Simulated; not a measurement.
# Filling a parabolic well with ω = 0.209 hartree*, with a point charge of +1 at the centre, 29 to 33 electrons, part 2 of 2

a radial solver, non-relativistic spin-polarised Kohn-Sham, PBE, spherically averaged shells.

### 6 Electron number 33

Candidate: add 1f down. Settings:

```ini
kind = parabolic
xc = PBE
omega = 0.209  # hartree
z = 1  # e
electrons = 33
background = 0  # e
configuration = 1s2 1p6 1d10 2s2 1f(up 7, down 6)
```

Main fields of the result record, rounded:

```text
{
  "status": "converged",
  "energy_total [hartree]": 100.180072,
  "energy_kinetic [hartree]": 4.938152,
  "energy_external [hartree]": 28.79876,
  "energy_hartree [hartree]": 72.87622,
  "energy_xc [hartree]": -6.433065,
  "energy_background [hartree]": 0.0,
  "orbitals [level, occupation, hartree, mean radius in bohr]": [
    ["1s up", 1, 4.99839, 2.4159],
    ["1p up", 3, 5.1243, 6.18561],
    ["1d up", 5, 5.18389, 6.97078],
    ["2s up", 1, 5.1261, 6.07239],
    ["1f up", 7, 5.25144, 7.47646],
    ["1s down", 1, 4.99795, 2.406],
    ["1p down", 3, 5.12614, 6.14099],
    ["1d down", 5, 5.18658, 6.9478],
    ["2s down", 1, 5.1284, 6.05223],
    ["1f down", 6, 5.25458, 7.46493]
  ],
  "r2_mean [bohr^2]": 48.88111,
  "mag [bohr magneton]": 1,
  "err": 1.8e-09
}
```

Candidate: add 2p up. Changed: configuration = 1s2 1p6 1d10 2s2 1f(up 7, down 5) 2p(up 1, down 0).

Result:

```text
{
  "status": "converged",
  "energy_total [hartree]": 100.202087,
  "energy_kinetic [hartree]": 4.938671,
  "energy_external [hartree]": 28.79707,
  "energy_hartree [hartree]": 72.88357,
  "energy_xc [hartree]": -6.417218,
  "energy_background [hartree]": 0.0,
  "orbitals [level, occupation, hartree, mean radius in bohr]": [
    ["1s up", 1, 5.01079, 2.64276],
    ["1p up", 3, 5.12213, 6.23681],
    ["1d up", 5, 5.18077, 7.00191],
    ["2s up", 1, 5.1276, 6.01008],
    ["1f up", 7, 5.2477, 7.49707],
    ["2p up", 1, 5.27621, 5.92359],
    ["1s down", 1, 5.01934, 2.56442],
    ["1p down", 3, 5.13007, 6.28676],
    ["1d down", 5, 5.18784, 6.98372],
    ["2s down", 1, 5.13236, 5.97199],
    ["1f down", 5, 5.25514, 7.46603]
  ],
  "r2_mean [bohr^2]": 48.89061,
  "mag [bohr magneton]": 3,
  "err": 1.4e-09
}
```

Candidate: add 2p down. Changed: configuration = 1s2 1p6 1d10 2s2 1f(up 7, down 5) 2p(up 0, down 1).

Result:

```text
{
  "status": "converged",
  "energy_total [hartree]": 100.204487,
  "energy_kinetic [hartree]": 4.940388,
  "energy_external [hartree]": 28.79833,
  "energy_hartree [hartree]": 72.88206,
  "energy_xc [hartree]": -6.416287,
  "energy_background [hartree]": 0.0,
  "orbitals [level, occupation, hartree, mean radius in bohr]": [
    ["1s up", 1, 5.01997, 2.6083],
    ["1p up", 3, 5.12584, 6.36035],
    ["1d up", 5, 5.18227, 7.02268],
    ["2s up", 1, 5.12775, 5.98267],
    ["1f up", 7, 5.2488, 7.48649],
    ["1s down", 1, 5.01039, 2.60979],
    ["1p down", 3, 5.12601, 6.15792],
    ["1d down", 5, 5.18613, 6.96232],
    ["2s down", 1, 5.13219, 5.98878],
    ["1f down", 5, 5.25383, 7.47836],
    ["2p down", 1, 5.27863, 5.95959]
  ],
  "r2_mean [bohr^2]": 48.89275,
  "mag [bohr magneton]": 1,
  "err": 1.6e-09
}
```

Candidate: move 1f down to 2p up: the same state as a run above.

Candidate: move 1f down to 2p down: the same state as a run above.

Candidate: move 1f up to 2p up. Changed: configuration = 1s2 1p6 1d10 2s2 1f(up 6, down 6) 2p(up 1, down 0).

Result:

```text
{
  "status": "converged",
  "energy_total [hartree]": 100.206403,
  "energy_kinetic [hartree]": 4.939028,
  "energy_external [hartree]": 28.79903,
  "energy_hartree [hartree]": 72.88162,
  "energy_xc [hartree]": -6.413277,
  "energy_background [hartree]": 0.0,
  "orbitals [level, occupation, hartree, mean radius in bohr]": [
    ["1s up", 1, 5.01048, 2.62506],
    ["1p up", 3, 5.124, 6.19816],
    ["1d up", 5, 5.18336, 6.98291],
    ["2s up", 1, 5.1298, 6.00129],
    ["1f up", 6, 5.25066, 7.4883],
    ["2p up", 1, 5.2773, 5.94087],
    ["1s down", 1, 5.01956, 2.58474],
    ["1p down", 3, 5.12789, 6.32477],
    ["1d down", 5, 5.18497, 7.00421],
    ["2s down", 1, 5.12995, 5.97978],
    ["1f down", 6, 5.25186, 7.47699]
  ],
  "r2_mean [bohr^2]": 48.89333,
  "mag [bohr magneton]": 1,
  "err": 6.9e-10
}
```

| candidate | configuration | above the lowest (hartree*) |
| --- | --- | --- |
| add 1f down | 1s2 1p6 1d10 2s2 1f(up 7, down 6) | lowest |
| add 2p up | 1s2 1p6 1d10 2s2 1f(up 7, down 5) 2p(up 1, down 0) | 0.0220 |
| add 2p down | 1s2 1p6 1d10 2s2 1f(up 7, down 5) 2p(up 0, down 1) | 0.0244 |
| move 1f down to 2p up | 1s2 1p6 1d10 2s2 1f(up 7, down 5) 2p(up 1, down 0) | 0.0220 |
| move 1f down to 2p down | 1s2 1p6 1d10 2s2 1f(up 7, down 5) 2p(up 0, down 1) | 0.0244 |
| move 1f up to 2p up | 1s2 1p6 1d10 2s2 1f(up 6, down 6) 2p(up 1, down 0) | 0.0263 |

Kept: 1s2 1p6 1d10 2s2 1f(up 7, down 6).

From the same record, its empty bound levels (hartree) and its density (bohr, e/bohr³):

```text
empty: [["2p up", 5.278], ["1g up", 5.328], ["2d up", 5.3793], ["2p down", 5.2791], ["1g down", 5.3314], ["2d down", 5.3806]]
r: [0.2797, 0.9824, 1.685, 2.388, 3.091, 3.793, 4.496, 5.199, 5.902, 6.604, 7.307, 8.01, 8.712, 9.415, 10.12, 10.82, 11.52, 12.23, 12.93, 13.63]
n: [0.2539, 0.06914, 0.0228, 0.0101, 0.007358, 0.007948, 0.009652, 0.01142, 0.01255, 0.01253, 0.01105, 0.008294, 0.005084, 0.002432, 0.0008995, 0.0002642, 6.034e-05, 1.033e-05, 1.39e-06, 1.462e-07]
```

### 7 Trends over these counts

| N | configuration | unpaired | chemical potential (hartree*) | addition energy (hartree*) | rms radius (bohr*) |
| --- | --- | --- | --- | --- | --- |
| 29 | 1s2 1p6 1d10 2s2 1f(up 7, down 2) | 5 | 4.769 | 0.109 | 6.69 |
| 30 | 1s2 1p6 1d10 2s2 1f(up 7, down 3) | 4 | 4.878 | 0.109 | 6.77 |
| 31 | 1s2 1p6 1d10 2s2 1f(up 7, down 4) | 3 | 4.987 | 0.108 | 6.84 |
| 32 | 1s2 1p6 1d10 2s2 1f(up 7, down 5) | 2 | 5.094 | 0.107 | 6.92 |
| 33 | 1s2 1p6 1d10 2s2 1f(up 7, down 6) | 1 | 5.201 | - | 6.99 |

Chemical potential E(N) - E(N-1); addition energy E(N+1) + E(N-1) - 2E(N).

Density of N = 33:

r (bohr*), 4πr² × density and a bar:
```
     0.28       0.25 #
     1.33       0.86 ####
     2.39       0.72 ###
     3.44       1.10 #####
     4.50       2.45 ##########
     5.55       4.68 ###################
     6.60       6.87 #############################
     7.66       7.22 ##############################
     8.71       4.85 ####################
     9.77       1.83 ########
    10.82       0.39 ##
    11.87       0.05 
    12.93       0.00 
    13.98       0.00
```

### 8 Outcome

The summary covers parts 1 to 2.

```
               quantity                              value
     closed shells at N                 none in this range
most unpaired electrons                        5 at N = 29
configuration at N = 33  1s2 1p6 1d10 2s2 1f(up 7, down 6)
```

No closed-shell configuration falls in this range. The largest moment in range is 5, first at N = 29: exchange favours parallel spins in open shells. Spherical averaging forbids deformation, and the greedy search can miss a lower configuration.
